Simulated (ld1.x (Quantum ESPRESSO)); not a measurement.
# Potentials for Ir that differ in a few settings

Aim: generate and test one potential in full, then change a few of its settings and see what happens to hardness, ghosts and transferability.

Method: ld1.x (Quantum ESPRESSO) 7.5, PBE, fully relativistic.

1 further run of the same task is left out (set aside as unsound or not needed).

### Step 1. The design

Typed settings, in words:

- element: iridium (Ir, Z = 77)
- type: PAW
- frozen core: [Kr] 4d10 4f14
- valence charge: 17
- reference configuration: 5s2 5p6 5d7 6s1 6p0 (charge +1)
- partial waves: 5s (bound): rcut 1.65, rcutus 1.85 bohr; 6s (bound): rcut 1.65, rcutus 1.85 bohr; 5p (bound): rcut 1.50, rcutus 1.95 bohr; 6p (bound, empty): rcut 1.50, rcutus 1.95 bohr; 5d (bound): rcut 1.55, rcutus 2.14 bohr; 5d channel at -0.1 Ry: rcut 1.55, rcutus 2.14 bohr
- local potential: all-electron potential smoothed inside 1.55 bohr (lloc = -1)
- core correction: Bessel-smoothed model core, default radius (core density twice the valence density)
- augmentation charge: GAUSS, radius 1.05 bohr

### Step 2. Generation of the first potential

Ir.in reads:

```
 &input
   title='Ir', zed=77., rel=2, dft='PBE', iswitch=3,
   config='[Xe] 4f14 5d7 6s1 6p0', rel_dist='average',
   nld=5, rlderiv=2.35, eminld=-10.0, emaxld=5.0, deld=0.04
 /
 &inputp
   pseudotype=3, lpaw=.true., tm=.true., lloc=-1, rcloc=1.55,
   nlcc=.true., new_core_ps=.true.,
   which_augfun='GAUSS', rmatch_augfun=1.05,
   file_pseudopw='Ir.UPF', file_wfcaegen='ae.wfc', file_wfcncgen='nc.wfc', file_beta='beta', file_chi='chi', file_wfcusgen='us.wfc'
 /
6
5S  1  0   2.00   0.00  1.65  1.85  0.0
6S  2  0   1.00   0.00  1.65  1.85  0.0
5P  2  1   6.00   0.00  1.50  1.95  0.0
6P  3  1   0.00   0.00  1.50  1.95  0.0
5D  3  2   7.00   0.00  1.55  2.14  0.0
5D  3  2   0.00  -0.10  1.55  2.14  0.0
 &test
   configts(1)='5s2 5p6 5d7 6s1 6p0'
 /
```

The run is started by

```
$ ld1.x < Ir.in > Ir.out
```

What the program wrote to Ir.out (without the banner and most projector matrices):

```text
     Program LD1 v.7.5
     --------------------------- All-electron run ----------------------------

     Ir
     dirac relativistic calculation

     atomic number is 77.00
     dft =PBE   lsd =0 sic =0 latt =0  beta=0.20 tr2=1.0E-14
     Exchange-correlation= PBE
                           (   1   4   3   4   0   0   0)
     mesh =1277 r(mesh) = 100.10249 a.u. xmin = -7.00 dx = 0.01250
     1 Ry =  13.60569312 eV, c = 137.03599908

     n l j   nl                  e(Ry)          e(Ha)          e(eV)
     Spin orbit split results
     1 0 0.5 1S 1( 2.00)     -5588.0695     -2794.0348    -76029.5594
     2 0 0.5 2S 1( 2.00)      -977.2840      -488.6420    -13296.6264
     2 1 0.5 2P 1( 2.00)      -936.0617      -468.0308    -12735.7676
     2 1 1.5 2P 1( 4.00)      -816.4194      -408.2097    -11107.9516
     3 0 0.5 3S 1( 2.00)      -229.0244      -114.5122     -3116.0362
     3 1 0.5 3P 1( 2.00)      -210.5853      -105.2927     -2865.1590
     3 1 1.5 3P 1( 4.00)      -184.3881       -92.1940     -2508.7279
     4 0 0.5 4S 1( 2.00)       -49.3362       -24.6681      -671.2525
     4 1 0.5 4P 1( 2.00)       -41.5600       -20.7800      -565.4526
     4 1 1.5 4P 1( 4.00)       -35.3645       -17.6822      -481.1582
     3 2 1.5 3D 1( 4.00)      -153.6566       -76.8283     -2090.6041
     3 2 2.5 3D 1( 6.00)      -147.9966       -73.9983     -2013.5957
     5 0 0.5 5S 1( 2.00)        -7.7950        -3.8975      -106.0569
     5 1 0.5 5P 1( 2.00)        -5.3567        -2.6784       -72.8818
     5 1 1.5 5P 1( 4.00)        -4.3595        -2.1798       -59.3141
     4 2 1.5 4D 1( 4.00)       -22.6334       -11.3167      -307.9425
     4 2 2.5 4D 1( 6.00)       -21.4835       -10.7418      -292.2983
     4 3 2.5 4F 1( 6.00)        -5.2951        -2.6475       -72.0432
     4 3 3.5 4F 1( 8.00)        -5.0658        -2.5329       -68.9242
     5 2 1.5 5D 1( 2.80)        -1.1828        -0.5914       -16.0930
     5 2 2.5 5D 1( 4.20)        -1.0898        -0.5449       -14.8270
     6 0 0.5 6S 1( 1.00)        -0.9973        -0.4986       -13.5688
     6 1 0.5 6P 1( 0.00)        -0.5844        -0.2922        -7.9512
     6 1 1.5 6P 1( 0.00)        -0.5107        -0.2554        -6.9491
     Averaged results
     1 0     1S 1( 2.00)     -5588.0695     -2794.0348    -76029.5594
     2 0     2S 1( 2.00)      -977.2840      -488.6420    -13296.6264
     2 1     2P 1( 6.00)      -856.3001      -428.1501    -11650.5570
     3 0     3S 1( 2.00)      -229.0244      -114.5122     -3116.0362
     3 1     3P 1( 6.00)      -193.1205       -96.5603     -2627.5383
     4 0     4S 1( 2.00)       -49.3362       -24.6681      -671.2525
     4 1     4P 1( 6.00)       -37.4296       -18.7148      -509.2563
     3 2     3D 1(10.00)      -150.2606       -75.1303     -2044.3991
     5 0     5S 1( 2.00)        -7.7950        -3.8975      -106.0569
     5 1     5P 1( 6.00)        -4.6919        -2.3460       -63.8366
     4 2     4D 1(10.00)       -21.9435       -10.9717      -298.5559
     4 3     4F 1(14.00)        -5.1641        -2.5820       -70.2609
     5 2     5D 1( 7.00)        -1.1270        -0.5635       -15.3334
     6 0     6S 1( 1.00)        -0.9973        -0.4986       -13.5688
     6 1     6P 1( 0.00)        -0.5353        -0.2676        -7.2831

     final scf error:  6.2E-15 reached in  29 iterations

     Etot =  -35715.341769 Ry,  -17857.670884 Ha, -485931.979888 eV

     Ekin =   40715.063693 Ry,   20357.531847 Ha,  553956.662094 eV
     Encl =  -89608.013276 Ry,  -44804.006638 Ha,-1219179.129989 eV
     Eh   =   13874.991626 Ry,    6937.495813 Ha,  188778.878142 eV
     Exc  =    -697.383812 Ry,    -348.691906 Ha,   -9488.390136 eV

     normalization and overlap integrals

     s(1S/1S) =  1.000000  <r> =   0.0174  <r2> =    0.0004  r(max) =   0.0108
     s(2S/2S) =  1.000000  <r> =   0.0729  <r2> =    0.0064  r(max) =   0.0620
     s(2P/2P) =  1.000000  <r> =   0.0602  <r2> =    0.0045  r(max) =   0.0465
     s(2P/2P) =  1.000000  <r> =   0.0685  <r2> =    0.0057  r(max) =   0.0533
     s(3S/3S) =  1.000000  <r> =   0.1899  <r2> =    0.0414  r(max) =   0.1749
     s(3P/3P) =  1.000000  <r> =   0.1801  <r2> =    0.0378  r(max) =   0.1643
     s(3P/3P) =  1.000000  <r> =   0.1954  <r2> =    0.0443  r(max) =   0.1793
     s(4S/4S) =  1.000000  <r> =   0.4232  <r2> =    0.2023  r(max) =   0.3990
     s(4P/4P) =  1.000000  <r> =   0.4267  <r2> =    0.2074  r(max) =   0.3990
     s(4P/4P) =  1.000000  <r> =   0.4604  <r2> =    0.2411  r(max) =   0.4247
     s(3D/3D) =  1.000000  <r> =   0.1705  <r2> =    0.0341  r(max) =   0.1396
     s(3D/3D) =  1.000000  <r> =   0.1752  <r2> =    0.0359  r(max) =   0.1432
     s(5S/5S) =  1.000000  <r> =   0.9789  <r2> =    1.0760  r(max) =   0.8880
     s(5P/5P) =  1.000000  <r> =   1.0652  <r2> =    1.2837  r(max) =   0.9453
     s(5P/5P) =  1.000000  <r> =   1.1645  <r2> =    1.5360  r(max) =   1.0317
     s(4D/4D) =  1.000000  <r> =   0.4719  <r2> =    0.2578  r(max) =   0.4195
     s(4D/4D) =  1.000000  <r> =   0.4832  <r2> =    0.2701  r(max) =   0.4301
     s(4F/4F) =  1.000000  <r> =   0.5315  <r2> =    0.3461  r(max) =   0.3940
     s(4F/4F) =  1.000000  <r> =   0.5392  <r2> =    0.3564  r(max) =   0.3990
     s(5D/5D) =  1.000000  <r> =   1.6335  <r2> =    3.1607  r(max) =   1.2760
     s(5D/5D) =  1.000000  <r> =   1.6985  <r2> =    3.4259  r(max) =   1.3083
     s(6S/6S) =  1.000000  <r> =   2.7051  <r2> =    8.2768  r(max) =   2.3249
     s(6P/6P) =  1.000000  <r> =   3.4078  <r2> =   13.2450  r(max) =   2.8397
     s(6P/6P) =  1.000000  <r> =   3.7468  <r2> =   15.9676  r(max) =   3.1383

     ------------------------ End of All-electron run ------------------------

     --------------------- Generating PAW atomic setup --------------------

      Generating local potential from pseudized AE potential:
      Matching radius rcloc =   1.5500

      Local pseudo, rcloc= 1.539 Estimated cut-off energy=    10.43 Ry

      Computing core charge for nlcc:

       r > 0.77 : true rho core
      Core charge pseudized with two Bessel functions
      Integrated core pseudo-charge :  31.06

     Fully relativistic calculation: |psi|^2

     Wfc 5S LC norm =  0.99948105 SC norm =  0.00051893 missing  0.00000003
     Speed at rcutus      0.564 a.u.,  v/c =  0.004112,  (v/c)^2 = -0.00001691

     Wfc 6S LC norm =  0.99993074 SC norm =  0.00006545 missing  0.00000381
     Speed at rcutus      0.867 a.u.,  v/c =  0.006327,  (v/c)^2 =  0.00004003

     Wfc 5P LC norm =  0.99956226 SC norm =  0.00043769 missing  0.00000005
     Speed at rcutus      0.491 a.u.,  v/c =  0.003582,  (v/c)^2 = -0.00001283

     Wfc 5P LC norm =  0.99962878 SC norm =  0.00037094 missing  0.00000028
     Speed at rcutus      0.501 a.u.,  v/c =  0.003654,  (v/c)^2 = -0.00001335

     Wfc 6P LC norm =  0.99995829 SC norm =  0.00004120 missing  0.00000051
     Speed at rcutus      0.627 a.u.,  v/c =  0.004578,  (v/c)^2 =  0.00002096

     Wfc 6P LC norm =  0.99996560 SC norm =  0.00002917 missing  0.00000523
     Speed at rcutus      0.473 a.u.,  v/c =  0.003451,  (v/c)^2 =  0.00001191

     Wfc 5D LC norm =  0.99980719 SC norm =  0.00019273 missing  0.00000007
     Speed at rcutus      0.588 a.u.,  v/c =  0.004294,  (v/c)^2 =  0.00001844

     Wfc 5D LC norm =  0.99982109 SC norm =  0.00017488 missing  0.00000403
     Speed at rcutus      0.635 a.u.,  v/c =  0.004632,  (v/c)^2 =  0.00002145
      Wfc-us  5S rcutus= 1.833  Estimated cut-off energy=    17.20 Ry
      Wfc-us  6S rcutus= 1.833  Estimated cut-off energy=    35.02 Ry
      Wfc-us  5P rcutus= 1.927  Estimated cut-off energy=    23.75 Ry
      Wfc-us  5P rcutus= 1.927  Estimated cut-off energy=    23.31 Ry
      Wfc-us  6P rcutus= 1.927  Estimated cut-off energy=    44.44 Ry
      Wfc-us  6P rcutus= 1.927  Estimated cut-off energy=    43.40 Ry
      Wfc-us  5D rcutus= 2.130  Estimated cut-off energy=    25.89 Ry
      Wfc-us  5D rcutus= 2.130  Estimated cut-off energy=    25.77 Ry
      Wfc-us  5D rcutus= 2.130  Estimated cut-off energy=    37.53 Ry
      Wfc-us  5D rcutus= 2.130  Estimated cut-off energy=    34.78 Ry

     Required augmentation: GAUSS   radius:    1.050000
     Message from routine us2paw:
     GAUSS augmentation functions are ususally harder than BESSEL; use BESSEL instead unless you have discontinuity in local potential

     Estimated PAW energy = -878.273217 Ryd

     The PAW screened D coefficients
     6.07095     8.06046     0.00000     0.00000     0.00000     0.00000
     0.00000     0.00000     0.00000     0.00000
     8.06046     6.27780     0.00000     0.00000     0.00000     0.00000
     0.00000     0.00000     0.00000     0.00000
     0.00000     0.00000    -1.55622     0.00000     2.36614     0.00000
     0.00000     0.00000     0.00000     0.00000
     0.00000     0.00000     0.00000     0.31618     0.00000     1.99055
     0.00000     0.00000     0.00000     0.00000
     0.00000     0.00000     2.36614     0.00000     1.84356     0.00000
     0.00000     0.00000     0.00000     0.00000
     0.00000     0.00000     0.00000     1.99055     0.00000     1.19586
     0.00000     0.00000     0.00000     0.00000
     0.00000     0.00000     0.00000     0.00000     0.00000     0.00000
    -0.25444     0.00000    -0.02247     0.00000
     0.00000     0.00000     0.00000     0.00000     0.00000     0.00000
     0.00000    -0.13751     0.00000     0.00006
     0.00000     0.00000     0.00000     0.00000     0.00000     0.00000
    -0.02247     0.00000     0.04266     0.00000
     0.00000     0.00000     0.00000     0.00000     0.00000     0.00000
     0.00000     0.00006     0.00000     0.04967

     The PAW descreened D coefficients (US)
     3.62423    -1.63293     0.00000     0.00000     0.00000     0.00000
     0.00000     0.00000     0.00000     0.00000
    -1.63293    -3.21944     0.00000     0.00000     0.00000     0.00000
     0.00000     0.00000     0.00000     0.00000
     0.00000     0.00000     6.80946     0.00000    -3.03388     0.00000
     0.00000     0.00000     0.00000     0.00000
     0.00000     0.00000     0.00000     4.54201     0.00000    -2.13810
     0.00000     0.00000     0.00000     0.00000
     0.00000     0.00000    -3.03388     0.00000    -5.77322     0.00000
     0.00000     0.00000     0.00000     0.00000
     0.00000     0.00000     0.00000    -2.13810     0.00000    -3.07190
     0.00000     0.00000     0.00000     0.00000
     0.00000     0.00000     0.00000     0.00000     0.00000     0.00000
     4.58806     0.00000     2.66033     0.00000
     0.00000     0.00000     0.00000     0.00000     0.00000     0.00000
     0.00000     3.92197     0.00000     2.53612
     0.00000     0.00000     0.00000     0.00000     0.00000     0.00000
     2.66033     0.00000     1.45131     0.00000
     0.00000     0.00000     0.00000     0.00000     0.00000     0.00000
     0.00000     2.53612     0.00000     1.62314

     ------------------- End of pseudopotential generation -------------------

     [... the all-electron block is printed once more ...]


     Computing logarithmic derivative in   2.33956
     Computing logarithmic derivative in   2.33956
     Computing the partial wave expansion
     R is outside the sphere for l=    0 j= 0.50
     R is outside the sphere for l=    0 j= 0.50
     R is outside the sphere for l=    1 j= 0.50
     R is outside the sphere for l=    1 j= 0.50
     R is outside the sphere for l=    1 j= 1.50
     R is outside the sphere for l=    1 j= 1.50
     R is outside the sphere for l=    2 j= 1.50
     R is outside the sphere for l=    2 j= 1.50
     R is outside the sphere for l=    2 j= 2.50
     R is outside the sphere for l=    2 j= 2.50

     ---------------------- Testing the pseudopotential ----------------------

     Ir
     dirac relativistic calculation

     atomic number is 77.00   valence charge is 17.00
     dft = SLA  PW   PBX  PBC   lsd =0 sic =0 latt =0  beta=0.20 tr2=1.0E-14
     mesh =1277 r(mesh) = 100.10249 xmin = -7.00 dx = 0.01250

     n l  j  nl             e AE (Ry)       e PS (Ry)    De AE-PS (Ry)
     1 0 0.5 5S   1( 2.00)       -7.79504       -7.79504       -0.00000
     2 1 0.5 5P   1( 2.00)       -5.35671       -5.35671        0.00000
     2 1 1.5 5P   1( 4.00)       -4.35950       -4.35950        0.00000
     3 2 1.5 5D   1( 2.80)       -1.18281       -1.18281        0.00000
     3 2 2.5 5D   1( 4.20)       -1.08976       -1.08976        0.00000
     2 0 0.5 6S   1( 1.00)       -0.99729       -0.99729        0.00000
     3 1 0.5 6P   1( 0.00)       -0.58440       -0.58439       -0.00001
     3 1 1.5 6P   1( 0.00)       -0.51075       -0.51075       -0.00000

     eps = 4.2E-15  iter =  7

     Etot =  -35715.341769 Ry,  -17857.670884 Ha, -485931.979888 eV
     Etotps =  -878.273214 Ry,    -439.136607 Ha,  -11949.515823 eV

     Ekin =     379.664067 Ry,     189.832033 Ha,    5165.592780 eV
     Encl =    -724.036988 Ry,    -362.018494 Ha,   -9851.025063 eV
     Ehrt =     163.483544 Ry,      81.741772 Ha,    2224.306936 eV
     Ecxc =    -697.383837 Ry,    -348.691919 Ha,   -9488.390476 eV
     (Ecc =    -132.403434 Ry,     -66.201717 Ha,   -1801.440498 eV)

     ---------------------- End of pseudopotential test ----------------------
```

Run time: 2.3 s. Hardware: 1 thread, shared host. (Generation and the later configuration tests together.)

### Step 3. Testing the new file in other configurations

Ir.test.in reads:

```
 &input
   title='Ir', zed=77., rel=2, dft='PBE', iswitch=2,
   config='[Xe] 4f14 5d7 6s1 6p0', rel_dist='average'
 /
 &test
   file_pseudo='Ir.UPF', nconf=8,
   configts(1)='5s2 5p6 5d7 6s1 6p0',
   configts(2)='5s2 5p6 5d7 6s2 6p0',
   configts(3)='5s2 5p6 5d7 6s0 6p0',
   configts(4)='5s2 5p6 5d6 6s0 6p0',
   configts(5)='5s2 5p6 5d6 6s2 6p0',
   configts(6)='5s2 5p6 5d7 6s0 6p1',
   configts(7)='5s2 5p6 5d7 6s1 6p1',
   configts(8)='5s2 5p6 5d6 6s2 6p1'
 /
```

The run is started by

```
$ ld1.x < Ir.test.in > Ir.test.out
```

Ir.test.out, the pseudopotential blocks:

```text
     ---------------------- Testing the pseudopotential ----------------------

     Ir
     dirac relativistic calculation

     atomic number is 77.00   valence charge is 17.00
     dft =SLA  PW   PBX  PBC   lsd =0 sic =0 latt =0  beta=0.20 tr2=1.0E-14
     mesh =1277 r(mesh) = 100.10249 xmin = -7.00 dx = 0.01250

     n l  j  nl             e AE (Ry)       e PS (Ry)    De AE-PS (Ry)
     1 0 0.5 5S   1( 2.00)       -7.79504       -7.79504       -0.00000
     2 1 0.5 5P   1( 2.00)       -5.35671       -5.35671        0.00000
     2 1 1.5 5P   1( 4.00)       -4.35950       -4.35950        0.00000
     3 2 1.5 5D   1( 2.80)       -1.18281       -1.18281        0.00000
     3 2 2.5 5D   1( 4.20)       -1.08976       -1.08976        0.00000
     2 0 0.5 6S   1( 1.00)       -0.99729       -0.99729        0.00000
     3 1 0.5 6P   1( 0.00)       -0.58440       -0.58439       -0.00001
     3 1 1.5 6P   1( 0.00)       -0.51075       -0.51075       -0.00000

     eps = 4.2E-15  iter =  7

     Etot =  -35715.341769 Ry,  -17857.670884 Ha, -485931.979888 eV
     Etotps =  -878.273214 Ry,    -439.136607 Ha,  -11949.515823 eV

     Ekin =     379.664067 Ry,     189.832033 Ha,    5165.592780 eV
     Encl =    -724.036988 Ry,    -362.018494 Ha,   -9851.025063 eV
     Ehrt =     163.483544 Ry,      81.741772 Ha,    2224.306936 eV
     Ecxc =    -697.383837 Ry,    -348.691919 Ha,   -9488.390476 eV
     (Ecc =    -132.403434 Ry,     -66.201717 Ha,   -1801.440498 eV)

     ---------------------- End of pseudopotential test ----------------------

     ---------------------- Testing the pseudopotential ----------------------

     Ir
     [...]
     n l  j  nl             e AE (Ry)       e PS (Ry)    De AE-PS (Ry)
     1 0 0.5 5S   1( 2.00)       -7.18450       -7.18343       -0.00107
     2 1 0.5 5P   1( 2.00)       -4.74483       -4.74418       -0.00066
     2 1 1.5 5P   1( 4.00)       -3.74638       -3.74585       -0.00052
     3 2 1.5 5D   1( 2.80)       -0.58081       -0.58099        0.00019
     3 2 2.5 5D   1( 4.20)       -0.49083       -0.49095        0.00012
     2 0 0.5 6S   1( 2.00)       -0.46592       -0.46586       -0.00006
     3 1 0.5 6P   1( 0.00)       -0.12184       -0.12191        0.00007
     3 1 1.5 6P   1( 0.00)       -0.07925       -0.07922       -0.00002

     eps = 7.7E-15  iter = 14

     Etot =  -35716.068555 Ry,  -17858.034278 Ha, -485941.868324 eV
     Etotps =  -878.999964 Ry,    -439.499982 Ha,  -11959.403770 eV
     dEtot_ae =      -0.726787 Ry
     dEtot_ps =      -0.726751 Ry,   Delta E=      -0.000036 Ry

     [...]
     ---------------------- End of pseudopotential test ----------------------

     ---------------------- Testing the pseudopotential ----------------------

     Ir
     [...]
     n l  j  nl             e AE (Ry)       e PS (Ry)    De AE-PS (Ry)
     1 0 0.5 5S   1( 2.00)       -8.48279       -8.48294        0.00016
     2 1 0.5 5P   1( 2.00)       -6.04503       -6.04458       -0.00045
     2 1 1.5 5P   1( 4.00)       -5.04796       -5.04781       -0.00015
     3 2 1.5 5D   1( 2.80)       -1.85205       -1.85145       -0.00060
     3 2 2.5 5D   1( 4.20)       -1.75523       -1.75478       -0.00045
     2 0 0.5 6S   1( 0.00)       -1.57863       -1.57898        0.00035
     3 1 0.5 6P   1( 0.00)       -1.10763       -1.10827        0.00065
     3 1 1.5 6P   1( 0.00)       -1.00647       -1.00699        0.00052

     eps = 2.5E-15  iter = 16

     Etot =  -35714.057473 Ry,  -17857.028737 Ha, -485914.506159 eV
     Etotps =  -876.988765 Ry,    -438.494382 Ha,  -11932.040006 eV
     dEtot_ae =       1.284295 Ry
     dEtot_ps =       1.284449 Ry,   Delta E=      -0.000153 Ry

     [...]
     ---------------------- End of pseudopotential test ----------------------
```

5 tests gave no usable energy difference (5s2 5p6 5d6 6s0 6p0; 5s2 5p6 5d6 6s2 6p0; 5s2 5p6 5d7 6s0 6p1; 5s2 5p6 5d7 6s1 6p1; others); the test run stopped with "negative norm?".

Energies count from the reference configuration 5s2 5p6 5d7 6s1 6p0; the error is all-electron less pseudo.

```csv
valence configuration,charge,ΔE all-electron (eV),error AE − PS (meV)
5s2 5p6 5d7 6s2 6p0,0,-9.888,-0.5
5s2 5p6 5d7 6s0 6p0,+2,17.474,-2.1
```

### Step 4. Scattering by logarithmic derivatives

Taken from the files of the generation run. The phase is arctan(r·u′/u) with u = r·R, unwrapped, with energies in Ry. A pole is an energy at which the radial function vanishes at the test radius. The pseudo phase is shifted by a multiple of π to meet the all-electron one at the reference energy. Levels narrower than the energy grid can be missing from the poles. The last column is the largest difference on the grid between −1 and +1 Ry.

| channel | radius (bohr) | reference (Ry) | poles AE | poles PS | window around the reference with phases within 0.05 rad (Ry) | largest difference near zero (rad) |
| --- | --- | --- | --- | --- | --- | --- |
| s | 2.34 | -1.00 | -7.76, 2.42 | -7.76, 2.44 | the whole range | 0.001 |
| p1/2 | 2.34 | -0.58 | -5.28, 3.93 | -7.15, -5.28, 3.61 | above -6.9 | 0.016 |
| p3/2 | 2.34 | -0.51 | -4.21, 4.83 | -4.21, 4.66 | the whole range | 0.009 |
| d3/2 | 2.34 | -1.18 | -0.53 | -0.52 | -1.6 to 2.2 | 0.002 |
| d5/2 | 2.34 | -1.09 | -0.36 | -0.36 | -3.3 to 2.8 | 0.000 |

Phases (rad) along the scan:

| E (Ry) | p1/2 AE | p1/2 PS | p3/2 AE | p3/2 PS |
| --- | --- | --- | --- | --- |
| -10.00 | 1.422 | 4.565 | 1.422 | 1.421 |
| -9.52 | 1.417 | 4.561 | 1.417 | 1.416 |
| -9.04 | 1.412 | 4.557 | 1.412 | 1.411 |
| -8.56 | 1.405 | 4.552 | 1.406 | 1.405 |
| -8.08 | 1.398 | 4.548 | 1.399 | 1.398 |
| -7.60 | 1.390 | 4.549 | 1.391 | 1.390 |
| -7.12 | 1.379 | 0.873 | 1.382 | 1.381 |
| -6.64 | 1.365 | 1.344 | 1.370 | 1.369 |
| -6.16 | 1.339 | 1.327 | 1.354 | 1.354 |
| -5.68 | 1.247 | 1.236 | 1.331 | 1.330 |
| -5.20 | -1.641 | -1.644 | 1.287 | 1.286 |
| -4.72 | -1.747 | -1.751 | 1.103 | 1.102 |
| -4.24 | -1.781 | -1.785 | -1.544 | -1.544 |
| -3.76 | -1.807 | -1.811 | -1.722 | -1.722 |
| -3.28 | -1.835 | -1.839 | -1.774 | -1.775 |
| -2.80 | -1.869 | -1.872 | -1.813 | -1.813 |
| -2.32 | -1.913 | -1.915 | -1.852 | -1.852 |
| -1.84 | -1.974 | -1.976 | -1.899 | -1.899 |
| -1.36 | -2.069 | -2.071 | -1.962 | -1.962 |
| -0.88 | -2.235 | -2.235 | -2.058 | -2.058 |
| -0.40 | -2.570 | -2.571 | -2.220 | -2.220 |
| 0.08 | -3.236 | -3.244 | -2.540 | -2.541 |
| 0.56 | -3.916 | -3.932 | -3.169 | -3.175 |
| 1.04 | -4.264 | -4.280 | -3.853 | -3.862 |
| 1.52 | -4.436 | -4.452 | -4.221 | -4.229 |
| 2.00 | -4.535 | -4.551 | -4.404 | -4.411 |
| 2.48 | -4.599 | -4.615 | -4.508 | -4.515 |
| 2.96 | -4.646 | -4.663 | -4.575 | -4.582 |
| 3.44 | -4.682 | -4.700 | -4.623 | -4.630 |
| 3.92 | -4.712 | -4.732 | -4.660 | -4.667 |
| 4.40 | -4.738 | -4.761 | -4.689 | -4.698 |
| 4.88 | -4.763 | -4.790 | -4.715 | -4.724 |

(Part 1 of 3 ends here.)
